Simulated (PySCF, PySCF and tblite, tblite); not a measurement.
# C5H10FN: a scan of pyramidal angle, part 3 of 4

PySCF and tblite. Atoms count from 0. The steps go on from the part before.

## 14. Couplings, coordinate held at -38.9: B3LYP/pcJ-1+6-31G*

Job settings and geometry (Å):

```
{"job": {"kind": "j", "xc": "B3LYP", "basis": {"default": "6-31G*", "H": "pcJ-1", "F": "pcJ-1", "N": "pcJ-1"}, "nuclei": ["H", "F", "N"], "every": 2, "pop": false}, "charge": 0, "multiplicity": 1}
C      2.045551    -0.333925     0.162826
N      0.643606    -0.282513     0.531916
C     -0.146891    -1.052052    -0.428977
C     -1.573421    -0.563124    -0.194532
C     -1.380678     0.917449     0.155415
F     -2.037734     1.228150     1.327727
C      0.133515     1.072848     0.317143
H      2.221215     0.004613    -0.869402
H      2.401927    -1.358563     0.261355
H      2.618105     0.296950     0.841540
H      0.163590    -0.839508    -1.465843
H     -0.031550    -2.120299    -0.240808
H     -2.219412    -0.714984    -1.056364
H     -2.007896    -1.063816     0.669765
H     -1.789522     1.603416    -0.594302
H      0.552502     1.521466    -0.597686
H      0.375580     1.711248     1.168643
```

Log:

```text
coarse grid: 13784 points
cycle   1  E = -351.1016351730  dE =  7.759e-01  |g| = 5.769e-01  |ddm| = 3.325e+00
cycle   2  E = -351.0590966107  dE =  4.254e-02  |g| = 7.982e-01  |ddm| = 1.036e+00
cycle   3  E = -351.1662608643  dE = -1.072e-01  |g| = 8.188e-02  |ddm| = 5.805e-01
cycle   4  E = -351.1672498121  dE = -9.889e-04  |g| = 3.800e-02  |ddm| = 7.478e-02
cycle   5  E = -351.1675549321  dE = -3.051e-04  |g| = 5.863e-03  |ddm| = 3.059e-02
cycle   6  E = -351.1675609167  dE = -5.985e-06  |g| = 2.042e-03  |ddm| = 6.176e-03
final grid: 132360 points
cycle   7  E = -351.1458241587  dE = -8.232e-05  |g| = 7.887e-03  |ddm| = 2.638e-02
cycle   8  E = -351.1458132157  dE =  1.094e-05  |g| = 1.086e-02  |ddm| = 1.375e-02
cycle   9  E = -351.1458379098  dE = -2.469e-05  |g| = 1.054e-03  |ddm| = 7.895e-03
cycle  10  E = -351.1458380678  dE = -1.580e-07  |g| = 3.603e-04  |ddm| = 8.983e-04
cycle  11  E = -351.1458380905  dE = -2.276e-08  |g| = 5.180e-05  |ddm| = 2.778e-04
cycle  12  E = -351.1458380910  dE = -4.911e-10  |g| = 2.010e-05  |ddm| = 5.858e-05
converged SCF energy = -351.1458380910

Indirect spin-spin couplings (Hz)
  i      j    bonds     total        FC       PSO       DSO        SD
  1 N    5 F    3      0.711     0.313     0.232     0.020     0.147
  1 N    7 H    2      0.272     0.445    -0.240     0.061     0.007
  1 N    8 H    2     -2.078    -2.012    -0.079     0.017    -0.004
  1 N    9 H    2     -1.997    -1.926    -0.084     0.017    -0.004
  1 N   10 H    2      0.027     0.137    -0.158     0.033     0.014
  1 N   11 H    2     -4.379    -4.355    -0.017     0.001    -0.007
  1 N   12 H    3     -5.235    -5.287    -0.119     0.170     0.002
  1 N   13 H    3     -0.117    -0.140     0.030    -0.028     0.021
  1 N   14 H    3     -2.877    -2.921    -0.116     0.153     0.007
  1 N   15 H    2      0.016     0.141    -0.171     0.030     0.016
  1 N   16 H    2     -4.907    -4.903     0.006    -0.013     0.003
  5 F    7 H    5      0.214     0.402     0.870    -1.068     0.010
  5 F    8 H    5      0.767     0.949     0.905    -1.040    -0.047
  5 F   11 H    4     -0.396    -0.201     1.149    -1.204    -0.140
  5 F   12 H    3      8.344     8.223     1.568    -1.220    -0.227
  5 F   13 H    3     37.093    36.961     0.255     0.752    -0.874
  5 F   14 H    2     63.437    60.131     7.964    -0.830    -3.829
  5 F   15 H    3     29.974    31.301     0.533    -1.593    -0.266
  5 F   16 H    3     24.851    24.160     0.686     0.573    -0.569
  7 H    8 H    2    -11.196   -10.588     1.731    -2.339         -
  7 H    9 H    2    -11.166   -10.558     1.731    -2.340         -
  7 H   10 H    4      0.494    -0.093    -1.519     2.106         -
  7 H   12 H    5     -0.239    -0.019     0.584    -0.804         -
  7 H   14 H    5     -0.258    -0.113     0.371    -0.517         -
  7 H   15 H    4      0.651     0.034    -1.586     2.202         -
  8 H    9 H    2    -14.731   -14.066     1.816    -2.481         -
  8 H   10 H    4      0.292     0.358     0.113    -0.179         -
  8 H   15 H    4     -0.541    -0.075     1.192    -1.658         -
  8 H   16 H    4     -0.795    -0.371     1.240    -1.664         -
  9 H   10 H    4     -0.671    -0.208     1.195    -1.658         -
  9 H   11 H    4     -0.693    -0.252     1.268    -1.710         -
  9 H   13 H    5     -0.267    -0.020     0.944    -1.191         -
  9 H   14 H    5     -0.234     0.049     0.867    -1.151         -
  9 H   15 H    4      0.535     0.539    -0.049     0.046         -
 10 H   11 H    2     -9.495    -9.079     1.454    -1.870         -
 10 H   12 H    3      6.745     6.667    -0.219     0.296         -
 10 H   13 H    3     12.180    13.054     1.612    -2.485         -
 10 H   14 H    4     -0.277    -0.190     0.022    -0.109         -
 10 H   16 H    4     -1.250    -0.701     1.386    -1.935         -
 11 H   12 H    3      0.075     0.460     0.696    -1.081         -
 11 H   13 H    3      8.390     8.334    -0.241     0.297         -
 11 H   14 H    4     -1.097    -0.502     1.312    -1.908         -
 11 H   15 H    4     -1.217    -0.682     1.386    -1.920         -
 11 H   16 H    4      1.175     1.638     1.604    -2.067         -
 12 H   13 H    2    -14.185   -13.790     1.692    -2.087         -
 12 H   14 H    3      9.251     9.115    -0.369     0.505         -
 12 H   15 H    4     -0.455    -0.143     0.562    -0.874         -
 12 H   16 H    4     -1.214    -0.581     1.441    -2.074         -
 13 H   14 H    3      3.716     4.474     1.437    -2.195         -
 13 H   15 H    4     -0.923    -0.308     1.424    -2.039         -
 13 H   16 H    4      0.593     0.975     0.882    -1.264         -
 14 H   15 H    3      7.269     7.038    -0.609     0.840         -
 14 H   16 H    3      0.033     0.507     0.851    -1.326         -
 15 H   16 H    2    -12.302   -11.906     1.340    -1.736         -
```

Run time: 42 s. Hardware: 1 thread of Arm Neoverse V1, shared host; peak memory 1 GiB.

This run: HOMO -6.43 eV, LUMO 1.17 eV; dipole 2.45 D.

## 15. Couplings, coordinate held at 0.4: B3LYP/pcJ-1+6-31G*

Job settings and geometry (Å):

```
{"job": {"kind": "j", "xc": "B3LYP", "basis": {"default": "6-31G*", "H": "pcJ-1", "F": "pcJ-1", "N": "pcJ-1"}, "nuclei": ["H", "F", "N"], "every": 2, "pop": false}, "charge": 0, "multiplicity": 1}
C      2.134445    -0.225147    -0.116613
N      0.722512    -0.095630     0.023838
C     -0.198648    -1.193761    -0.012243
C     -1.518040    -0.530587    -0.414707
C     -1.414952     0.857990     0.213861
F     -1.907188     0.824265     1.505130
C      0.083658     1.170818     0.234554
H      2.537084     0.665900    -0.604614
H      2.363400    -1.091859    -0.739210
H      2.653872    -0.350240     0.846953
H      0.126650    -1.949784    -0.733867
H     -0.305090    -1.683509     0.971944
H     -1.581508    -0.427828    -1.497393
H     -2.393035    -1.064145    -0.049760
H     -2.009526     1.618167    -0.302255
H      0.348943     1.884526    -0.560739
H      0.346988     1.626223     1.201959
```

Log:

```text
coarse grid: 13784 points
cycle   1  E = -351.0986312568  dE =  8.194e-01  |g| = 5.796e-01  |ddm| = 3.399e+00
cycle   2  E = -351.0483995909  dE =  5.023e-02  |g| = 8.232e-01  |ddm| = 1.087e+00
cycle   3  E = -351.1639067303  dE = -1.155e-01  |g| = 7.057e-02  |ddm| = 6.332e-01
cycle   4  E = -351.1646531003  dE = -7.464e-04  |g| = 3.609e-02  |ddm| = 7.424e-02
cycle   5  E = -351.1649373804  dE = -2.843e-04  |g| = 4.562e-03  |ddm| = 3.105e-02
cycle   6  E = -351.1649411380  dE = -3.758e-06  |g| = 1.693e-03  |ddm| = 5.583e-03
final grid: 132360 points
cycle   7  E = -351.1416711347  dE = -7.749e-05  |g| = 8.942e-03  |ddm| = 2.675e-02
cycle   8  E = -351.1416541634  dE =  1.697e-05  |g| = 1.287e-02  |ddm| = 1.885e-02
cycle   9  E = -351.1416892506  dE = -3.509e-05  |g| = 1.210e-03  |ddm| = 1.117e-02
cycle  10  E = -351.1416894903  dE = -2.397e-07  |g| = 3.091e-04  |ddm| = 9.617e-04
cycle  11  E = -351.1416895073  dE = -1.702e-08  |g| = 5.281e-05  |ddm| = 2.454e-04
cycle  12  E = -351.1416895079  dE = -5.225e-10  |g| = 1.848e-05  |ddm| = 6.269e-05
converged SCF energy = -351.1416895079

Indirect spin-spin couplings (Hz)
  i      j    bonds     total        FC       PSO       DSO        SD
  1 N    5 F    3      0.365     0.287    -0.090     0.034     0.134
  1 N    7 H    2      0.394     0.579    -0.189     0.013    -0.009
  1 N    8 H    2      0.560     0.736    -0.177     0.014    -0.013
  1 N    9 H    2     -0.627    -0.554    -0.145     0.037     0.035
  1 N   10 H    2     -0.992    -0.861    -0.117     0.000    -0.015
  1 N   11 H    2     -1.061    -1.043    -0.072     0.002     0.052
  1 N   12 H    3      0.067     0.032     0.018     0.000     0.018
  1 N   13 H    3     -5.454    -5.487    -0.132     0.158     0.007
  1 N   14 H    3     -4.091    -4.118    -0.119     0.138     0.008
  1 N   15 H    2     -1.419    -1.345    -0.094    -0.004     0.024
  1 N   16 H    2     -1.405    -1.313    -0.111     0.000     0.019
  5 F    9 H    5     -0.487    -0.466     0.582    -0.546    -0.057
  5 F   10 H    4     -0.197     0.169     1.292    -1.497    -0.161
  5 F   11 H    4      0.182     0.144    -0.271     0.463    -0.154
  5 F   12 H    3     37.089    38.807     0.342    -1.845    -0.215
  5 F   13 H    3     22.076    20.938     1.270     0.397    -0.530
  5 F   14 H    2     61.141    58.174     7.603    -0.818    -3.818
  5 F   15 H    3     33.929    34.978     0.823    -1.609    -0.263
  5 F   16 H    3     36.122    35.650     0.511     0.721    -0.760
  7 H    8 H    2    -15.524   -14.861     1.757    -2.419         -
  7 H    9 H    2    -10.988   -10.389     1.791    -2.390         -
  7 H   10 H    4      0.710     1.039     0.939    -1.268         -
  7 H   11 H    4     -0.234     0.202     1.439    -1.875         -
  7 H   13 H    5     -0.309     0.055     1.094    -1.457         -
  7 H   14 H    5     -0.230    -0.029     0.609    -0.810         -
  7 H   15 H    4      0.599     0.204    -1.141     1.536         -
  7 H   16 H    4      1.234     1.264     0.018    -0.048         -
  8 H    9 H    2    -11.463   -10.857     1.797    -2.402         -
  8 H   10 H    4      0.224    -0.276    -1.357     1.856         -
  8 H   11 H    4      0.264     0.438     0.431    -0.605         -
  8 H   14 H    5      0.286     0.598     0.941    -1.253         -
  8 H   15 H    4      0.584     0.895     0.891    -1.202         -
  8 H   16 H    4     -1.006    -0.563     1.360    -1.803         -
  9 H   10 H    4      0.480     0.739     0.712    -0.971         -
  9 H   11 H    4      1.581     1.612    -0.001    -0.029         -
  9 H   12 H    5     -0.211     0.104     1.048    -1.363         -
  9 H   13 H    5      0.170     0.470     0.927    -1.227         -
  9 H   14 H    5     -0.422    -0.085     1.014    -1.352         -
  9 H   15 H    4      1.432     1.750     0.891    -1.209         -
  9 H   16 H    4      1.868     1.811    -0.270     0.327         -
 10 H   11 H    2     -8.068    -7.652     1.438    -1.855         -
 10 H   12 H    3      9.346     9.276    -0.233     0.303         -
 10 H   13 H    3      0.076     0.483     0.711    -1.119         -
 10 H   14 H    4     -0.288     0.239     1.222    -1.750         -
 10 H   15 H    4     -1.199    -0.850     1.130    -1.479         -
 10 H   16 H    4     -0.255     0.244     1.599    -2.098         -
 11 H   12 H    3     10.716    11.568     1.650    -2.502         -
 11 H   13 H    3      5.938     5.816    -0.293     0.415         -
 11 H   14 H    4     -1.107    -0.491     1.366    -1.982         -
 11 H   15 H    4      0.676     1.210     1.601    -2.136         -
 11 H   16 H    4      0.695     0.847     0.354    -0.507         -
 12 H   13 H    2    -13.898   -13.492     1.734    -2.140         -
 12 H   14 H    3      5.696     5.580    -0.281     0.396         -
 12 H   15 H    4      0.312     0.355    -0.088     0.045         -
 12 H   16 H    4     -0.630    -0.044     1.399    -1.984         -
 13 H   14 H    3      0.063     0.435     0.683    -1.055         -
 13 H   15 H    4     -1.317    -0.722     1.337    -1.931         -
 13 H   16 H    4      0.262     0.780     1.269    -1.787         -
 14 H   15 H    3      5.857     5.698    -0.460     0.619         -
 14 H   16 H    3     -0.162     0.308     0.870    -1.341         -
 15 H   16 H    2    -10.526   -10.153     1.335    -1.708         -
```

Wall time 41 s (1 thread of Arm Neoverse V1, shared host); peak memory 1 GiB.

Key values: HOMO -5.18 eV, LUMO 1.11 eV; dipole 1.98 D.

## 16. Couplings, coordinate held at 38.9: B3LYP/pcJ-1+6-31G*

Job settings and geometry (Å):

```
{"job": {"kind": "j", "xc": "B3LYP", "basis": {"default": "6-31G*", "H": "pcJ-1", "F": "pcJ-1", "N": "pcJ-1"}, "nuclei": ["H", "F", "N"], "every": 2, "pop": false}, "charge": 0, "multiplicity": 1}
C      2.064367    -0.205879    -0.117583
N      0.704815     0.008971    -0.580478
C     -0.131768    -1.120363    -0.169476
C     -1.549030    -0.576866    -0.312226
C     -1.401932     0.878283     0.143329
F     -1.925255     1.047013     1.411799
C      0.111311     1.120106     0.168453
H      2.668024     0.668437    -0.357606
H      2.482700    -1.068149    -0.635451
H      2.114039    -0.384673     0.966226
H      0.059373    -1.979828    -0.813411
H      0.063184    -1.406306     0.876118
H     -1.866860    -0.610312    -1.352744
H     -2.271206    -1.108376     0.304076
H     -1.945710     1.583388    -0.491279
H      0.393373     2.069341    -0.290597
H      0.437391     1.125405     1.219592
```

Log:

```text
coarse grid: 13784 points
cycle   1  E = -351.1048325386  dE =  7.686e-01  |g| = 5.693e-01  |ddm| = 3.319e+00
cycle   2  E = -351.0693762770  dE =  3.546e-02  |g| = 7.694e-01  |ddm| = 9.655e-01
cycle   3  E = -351.1672241065  dE = -9.785e-02  |g| = 7.641e-02  |ddm| = 5.215e-01
cycle   4  E = -351.1680686982  dE = -8.446e-04  |g| = 3.548e-02  |ddm| = 7.369e-02
cycle   5  E = -351.1683377870  dE = -2.691e-04  |g| = 5.964e-03  |ddm| = 3.082e-02
cycle   6  E = -351.1683447874  dE = -7.000e-06  |g| = 1.753e-03  |ddm| = 6.800e-03
final grid: 132360 points
cycle   7  E = -351.1460822118  dE = -8.053e-05  |g| = 8.958e-03  |ddm| = 2.424e-02
cycle   8  E = -351.1460661260  dE =  1.609e-05  |g| = 1.280e-02  |ddm| = 1.713e-02
cycle   9  E = -351.1461000676  dE = -3.394e-05  |g| = 1.195e-03  |ddm| = 1.000e-02
cycle  10  E = -351.1461002903  dE = -2.227e-07  |g| = 3.422e-04  |ddm| = 9.442e-04
cycle  11  E = -351.1461003105  dE = -2.025e-08  |g| = 6.395e-05  |ddm| = 2.444e-04
cycle  12  E = -351.1461003112  dE = -6.980e-10  |g| = 2.703e-05  |ddm| = 6.956e-05
converged SCF energy = -351.1461003112

Indirect spin-spin couplings (Hz)
  i      j    bonds     total        FC       PSO       DSO        SD
  1 N    5 F    3      3.756     2.863     0.732     0.100     0.060
  1 N    7 H    2     -1.943    -1.866    -0.093     0.020    -0.004
  1 N    8 H    2     -2.155    -2.084    -0.087     0.018    -0.002
  1 N    9 H    2      0.326     0.480    -0.224     0.060     0.010
  1 N   10 H    2     -4.403    -4.374    -0.027     0.001    -0.004
  1 N   11 H    2      0.066     0.159    -0.142     0.031     0.017
  1 N   12 H    3     -0.449    -0.471     0.025    -0.024     0.020
  1 N   13 H    3     -6.603    -6.651    -0.120     0.168     0.000
  1 N   14 H    3     -0.666    -0.703    -0.044     0.066     0.015
  1 N   15 H    2     -5.855    -5.837    -0.023    -0.007     0.013
  1 N   16 H    2     -0.502    -0.385    -0.158     0.024     0.017
  5 F    8 H    5      0.853     0.996     0.994    -1.101    -0.036
  5 F   12 H    3     28.792    30.003     0.718    -1.649    -0.280
  5 F   13 H    3     29.930    29.334     0.651     0.549    -0.606
  5 F   14 H    2     64.606    61.203     8.107    -0.837    -3.867
  5 F   15 H    3      9.957     9.897     1.388    -1.095    -0.233
  5 F   16 H    3     37.117    37.067    -0.010     0.896    -0.836
  7 H    8 H    2    -14.618   -13.950     1.821    -2.488         -
  7 H    9 H    2    -11.213   -10.602     1.725    -2.336         -
  7 H   10 H    4     -0.689    -0.246     1.271    -1.715         -
  7 H   11 H    4     -0.636    -0.175     1.173    -1.633         -
  7 H   12 H    5     -0.222     0.026     0.948    -1.196         -
  7 H   13 H    5     -0.210     0.157     1.129    -1.496         -
  7 H   14 H    5     -0.196     0.022     0.735    -0.953         -
  7 H   16 H    4      0.707     0.676    -0.169     0.200         -
  8 H    9 H    2    -11.118   -10.506     1.724    -2.336         -
  8 H   11 H    4      0.328     0.392     0.093    -0.158         -
  8 H   12 H    5     -0.200    -0.024     0.660    -0.835         -
  8 H   13 H    5     -0.294    -0.006     0.869    -1.156         -
  8 H   14 H    5      0.267     0.578     1.039    -1.351         -
  8 H   15 H    4     -0.865    -0.440     1.264    -1.689         -
  8 H   16 H    4     -0.361     0.098     1.155    -1.614         -
  9 H   11 H    4      0.519    -0.083    -1.584     2.186         -
  9 H   13 H    5     -0.285    -0.064     0.588    -0.809         -
  9 H   16 H    4      0.716     0.083    -1.670     2.303         -
 10 H   11 H    2     -9.202    -8.781     1.440    -1.861         -
 10 H   12 H    3      7.814     7.778    -0.154     0.190         -
 10 H   13 H    3      0.116     0.493     0.655    -1.032         -
 10 H   15 H    4      0.459     0.915     1.603    -2.059         -
 10 H   16 H    4     -1.303    -0.778     1.368    -1.893         -
 11 H   12 H    3     12.047    12.935     1.652    -2.540         -
 11 H   13 H    3      6.578     6.483    -0.303     0.398         -
 11 H   14 H    4     -1.142    -0.500     1.358    -2.000         -
 11 H   15 H    4     -1.240    -0.685     1.417    -1.971         -
 12 H   13 H    2    -14.564   -14.159     1.739    -2.145         -
 12 H   14 H    3      8.639     8.448    -0.464     0.655         -
 12 H   15 H    4     -0.249     0.089     0.697    -1.036         -
 12 H   16 H    4     -1.011    -0.395     1.430    -2.046         -
 13 H   14 H    3     -0.004     0.525     1.004    -1.532         -
 13 H   15 H    4     -1.202    -0.567     1.448    -2.082         -
 14 H   15 H    3      8.003     7.859    -0.454     0.598         -
 14 H   16 H    3      4.275     5.023     1.377    -2.125         -
 15 H   16 H    2    -11.640   -11.254     1.292    -1.678         -
```

Wall time 41 s (1 thread of Arm Neoverse V1, shared host); peak memory 1 GiB.

In short: HOMO -6.43 eV, LUMO 1.24 eV; dipole 1.20 D.

(Continued in part 4 of 4.)
